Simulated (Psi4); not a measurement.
**CsNa (NaCs): TPSS/def2-TZVPPD (core potential)**

Aim: the energy change on altering one bond length of CsNa (NaCs) at TPSS/def2-TZVPPD (core potential), from 2 runs. The job is set up through a Python script.

Program for the calculation: Psi4 1.11.

2 further runs of the same task are left out: 2 set aside as unsound or not needed.

**1. Starting point**

CsNa: 2 atoms, total charge 0, spin state singlet. SMILES: `[Na][Cs]`. The coordinates come from a PBE0-D4/def2-TZVP relaxation.

Bond lengths: Na1–Cs2 3.905 Å.

**2. Energy and gradient at TPSS/def2-TZVPPD (core potential)**

File run.py:

```python
import psi4

psi4.set_memory(2200000000)
psi4.set_num_threads(1)
psi4.core.set_output_file('csna.out', False)

m = psi4.geometry("""
0 1
Na     0.00000000     0.00000000    -0.48998709
Cs     0.00000000     0.00000000     6.88920446
units au
symmetry c1
no_reorient
no_com
""")

psi4.set_options({
    'puream': True,
    'e_convergence': 1e-09,
    'd_convergence': 1e-08,
    'scf_type': 'pk',
    'dft_radial_points': 99,
    'dft_spherical_points': 590,
})

e = psi4.gradient("tpss/def2-TZVPPD")
print('gradient / Eh bohr^-1')
print(e.np.round(6))
```

Started as:

```
$ python run.py
```

csna.out:

```text
gradient() will perform analytic gradient computation.

   => Loading Basis Set <=

    Name: DEF2-TZVPPD
    Role: ORBITAL
    Keyword: BASIS

    !!!  WARNING: ECP capability is in beta. Please check occupations closely.  !!!

         ---------------------------------------------------------
                                   SCF
                              RKS Reference
                        1 Threads,   2098 MiB Core
         ---------------------------------------------------------

  ==> Geometry <==

    Molecular point group: c1
    Full point group: C_inf_v

    Geometry (in Bohr), charge = 0, multiplicity = 1:

       Center              X                  Y                   Z               Mass
    ------------   -----------------  -----------------  -----------------  -----------------
         NA           0.000000000000     0.000000000000    -0.489987090000    22.989769282000
         CS           0.000000000000     0.000000000000     6.889204460000   132.905451961000

  Running in c1 symmetry.

  Rotational constants: A = ************  B =      0.00954  C =      0.00954 [cm^-1]
  Rotational constants: A = ************  B =    285.86049  C =    285.86049 [MHz]
  Nuclear repulsion =   13.416103827796691

  Charge       = 0
  Multiplicity = 1
  Electrons    = 20
  Nalpha       = 10
  Nbeta        = 10

  ==> Algorithm <==

  SCF Algorithm Type is PK.
  DIIS enabled.
  MOM disabled.
  Fractional occupation disabled.
  Guess Type is SAD.
  Energy threshold   = 1.00e-09
  Density threshold  = 1.00e-08
  Integral threshold = 1.00e-12

  ==> Primary Basis <==

  Basis Set: DEF2-TZVPPD
    Blend: DEF2-TZVPPD
    Number of shells: 26
    Number of basis functions: 74
    Number of Cartesian functions: 83
    Spherical Harmonics?: true
    Max angular momentum: 3

  Core potential: DEF2-TZVPPD
    Number of shells: 4
    Number of ECP primitives: 10
    Number of ECP core electrons: 46
    Max angular momentum: 3

  ==> DFT Potential <==

   => LibXC <=

    Version 7.1.2

   => Composite Functional: TPSS <=

    TPSS Meta-GGA XC Functional

    Deriv               =              1
    GGA                 =           TRUE
    Meta                =           TRUE

    Exchange Hybrid     =          FALSE
    MP2 Hybrid          =          FALSE

   => Exchange Functionals <=

    1.0000   XC_MGGA_X_TPSS

   => Correlation Functionals <=

    1.0000   XC_MGGA_C_TPSS

   => LibXC Density Thresholds  <==

    XC_MGGA_C_TPSS:  1.00E-15
    XC_MGGA_X_TPSS:  1.00E-15

   => Molecular Quadrature <=

    Radial Scheme          =       TREUTLER
    Pruning Scheme         =           NONE
    Nuclear Scheme         =       TREUTLER

    Blocking Scheme        =         OCTREE
    BS radius alpha        =              1
    Pruning alpha          =              1
    Radial Points          =             99
    Spherical Points       =            590
    Total Points           =         111053
    Total Blocks           =           1107
    Max Points             =            256
    Max Functions          =             74
    Weights Tolerance      =       1.00E-15

  ==> Integral Setup <==

  Using in-core PK algorithm.
   Calculation information:
      Number of atoms:                   2
      Number of AO shells:              26
      Number of primitives:             44
      Number of atomic orbitals:        83
      Number of basis functions:        74

      Integral cutoff                 1.00e-12
      Number of threads:                 1

  Performing in-core PK
  Using 7703400 doubles for integral storage.
  We computed 59863 shell quartets total.
  Whereas there are 61776 unique shell quartets.

  ==> DiskJK: Disk-Based J/K Matrices <==

    J tasked:                  Yes
    K tasked:                   No
    wK tasked:                  No
    Memory [MiB]:             1099
    Schwarz Cutoff:          1E-12

  Cached 100.0% of DFT collocation blocks in 0.463 [GiB].

  Minimum eigenvalue in the overlap matrix is 1.6461590562E-03.
  Reciprocal condition number of the overlap matrix is 3.8366560711E-04.
    Using symmetric orthogonalization.

  ==> Pre-Iterations <==

  SCF Guess: Superposition of Atomic Densities via on-the-fly atomic UHF (no occupation information).

   -------------------------
    Irrep   Nso     Nmo
   -------------------------
     A         74      74
   -------------------------
    Total      74      74
   -------------------------

  ==> Iterations <==

                        Total Energy        Delta E     RMS |[F,P]|

   @RKS iter SAD:  -182.04021610296604   -1.82040e+02   0.00000e+00
   @RKS iter   1:  -182.41203615916379   -3.71820e-01   2.76142e-03 ADIIS/DIIS
   @RKS iter   2:  -182.35470152709584    5.73346e-02   3.78984e-03 ADIIS/DIIS
   @RKS iter   3:  -182.44067164860186   -8.59701e-02   1.15111e-03 ADIIS/DIIS
   @RKS iter   4:  -182.45758877720880   -1.69171e-02   2.93741e-04 ADIIS/DIIS
   @RKS iter   5:  -182.45882710684430   -1.23833e-03   1.23856e-04 ADIIS/DIIS
   @RKS iter   6:  -182.45903425795157   -2.07151e-04   2.39855e-05 DIIS
   @RKS iter   7:  -182.45903682341756   -2.56547e-06   5.24825e-06 DIIS
   @RKS iter   8:  -182.45903674815497    7.52626e-08   2.99265e-06 DIIS
   @RKS iter   9:  -182.45903692143582   -1.73281e-07   1.74061e-07 DIIS
   @RKS iter  10:  -182.45903692199880   -5.62977e-10   2.55174e-08 DIIS
   @RKS iter  11:  -182.45903692200403   -5.22959e-12   6.85435e-09 DIIS
  Energy and wave function converged.

  ==> Post-Iterations <==

   Electrons on quadrature grid:
      Ntotal   =   20.0000003931 ; deviation = 3.931e-07

    Orbital Energies [Eh]
    ---------------------

    Doubly Occupied:

       1A    -38.105989     2A     -2.074113     3A     -1.022841
       4A     -1.022636     5A     -1.022636     6A     -1.008100
       7A     -0.506032     8A     -0.506032     9A     -0.503321
      10A     -0.091728

    Virtual:

      11A     -0.052734    12A     -0.029161    13A     -0.029161
      14A     -0.015434    15A     -0.013707    16A     -0.013707
      17A     -0.008557    18A     -0.003061    19A     -0.003061
      20A      0.015444    21A      0.015444    22A      0.017149
      23A      0.020424    24A      0.035695    25A      0.035695
      26A      0.040463    27A      0.044027    28A      0.044027
      29A      0.044695    30A      0.044695    31A      0.045126
      32A      0.070019    33A      0.070019    34A      0.092431
      35A      0.109511    36A      0.193570    37A      0.193570
      38A      0.198830    39A      0.198840    40A      0.216984
      41A      0.231162    42A      0.231162    43A      0.294899
      44A      0.318777    45A      0.318779    46A      0.341441
      47A      0.341441    48A      0.349642    49A      0.463460
      50A      0.465880    51A      0.465880    52A      0.538731
      53A      0.945652    54A      0.945652    55A      0.947538
      56A      0.947538    57A      0.948148    58A      0.948148
      59A      0.954957    60A      1.050149    61A      1.050173
      62A      1.071346    63A      1.071346    64A      1.114290
      65A      1.213509    66A      1.213509    67A      1.268444
      68A      3.506579    69A      5.651670    70A      5.651675
      71A      5.659940    72A      5.659940    73A      5.680172
      74A     19.851401

    Final Occupation by Irrep:
              A
    DOCC [    10 ]
    NA   [    10 ]
    NB   [    10 ]

  @RKS Final Energy:  -182.45903692200403

   => Energetics <=

    Nuclear Repulsion Energy =             13.4161038277966913
    One-Electron Energy =                -287.9976906290116858
    Two-Electron Energy =                 109.7124626882108345
    DFT Exchange-Correlation Energy =     -17.5899128089998911
    Empirical Dispersion Energy =           0.0000000000000000
    VV10 Nonlocal Energy =                  0.0000000000000000
    Total Energy =                       -182.4590369220040316

Computation Completed

Properties will be evaluated at   0.000000,   0.000000,   0.000000 [a0]

Properties computed using the SCF density matrix

 Multipole Moments:

 ------------------------------------------------------------------------------------
     Multipole            Electronic (a.u.)      Nuclear  (a.u.)        Total (a.u.)
 ------------------------------------------------------------------------------------

 L = 1.  Multiply by 2.5417464519 to convert [e a0] to [Debye]
 Dipole X            :          0.0000003            0.0000000            0.0000003
 Dipole Y            :          0.0000001            0.0000000            0.0000001
 Dipole Z            :        -54.7339797           56.6129822            1.8790024
 Magnitude           :                                                    1.8790024

 ------------------------------------------------------------------------------------

	total time  =         17 seconds =       0.28 minutes

         ------------------------------------------------------------
                                   SCF GRAD
         ------------------------------------------------------------

  ==> Geometry <==

    Molecular point group: c1
    Full point group: C_inf_v

    Geometry (in Bohr), charge = 0, multiplicity = 1:

       Center              X                  Y                   Z               Mass
    ------------   -----------------  -----------------  -----------------  -----------------
         NA           0.000000000000     0.000000000000    -0.489987090000    22.989769282000
         CS           0.000000000000     0.000000000000     6.889204460000   132.905451961000

  Nuclear repulsion =   13.416103827796691

  ==> Basis Set <==

  Basis Set: DEF2-TZVPPD
    Blend: DEF2-TZVPPD
    Number of shells: 26
    Number of basis functions: 74
    Number of Cartesian functions: 83
    Spherical Harmonics?: true
    Max angular momentum: 3

  Core potential: DEF2-TZVPPD
    Number of shells: 4
    Number of ECP primitives: 10
    Number of ECP core electrons: 46
    Max angular momentum: 3

  ==> DirectJKGrad: Integral-Direct SCF Gradients <==

    Gradient:                    1
    J tasked:                  Yes
    K tasked:                   No
    wK tasked:                  No
    Integrals threads:           1
    Schwarz Cutoff:          1E-12

  ==> DFT Potential <==

   => LibXC <=

    Version 7.1.2

   => Composite Functional: TPSS <=

    TPSS Meta-GGA XC Functional

    Deriv               =              1
    GGA                 =           TRUE
    Meta                =           TRUE

    Exchange Hybrid     =          FALSE
    MP2 Hybrid          =          FALSE

   => Exchange Functionals <=

    1.0000   XC_MGGA_X_TPSS

   => Correlation Functionals <=

    1.0000   XC_MGGA_C_TPSS

   => LibXC Density Thresholds  <==

    XC_MGGA_C_TPSS:  1.00E-15
    XC_MGGA_X_TPSS:  1.00E-15

   => Molecular Quadrature <=

    Radial Scheme          =       TREUTLER
    Pruning Scheme         =           NONE
    Nuclear Scheme         =       TREUTLER

    Blocking Scheme        =         OCTREE
    BS radius alpha        =              1
    Pruning alpha          =              1
    Radial Points          =             99
    Spherical Points       =            590
    Total Points           =         111053
    Total Blocks           =           1107
    Max Points             =            256
    Max Functions          =             74
    Weights Tolerance      =       1.00E-15

  -Total Gradient:
     Atom            X                  Y                   Z
    ------   -----------------  -----------------  -----------------
       1       -0.000000000030    -0.000000000008     0.000957370982
       2        0.000000000025     0.000000000007    -0.000912079127

	total time  =          4 seconds =       0.07 minutes
```

The script printed:

```text
gradient / Eh bohr^-1
[[-0.       -0.        0.000957]
 [ 0.        0.       -0.000912]]
```

Wall time 25 s (1 thread of Intel Xeon at 2.50GHz (Skylake/Cascade Lake), shared host); peak memory 0.76 GiB.

[end of part 1 of 2]
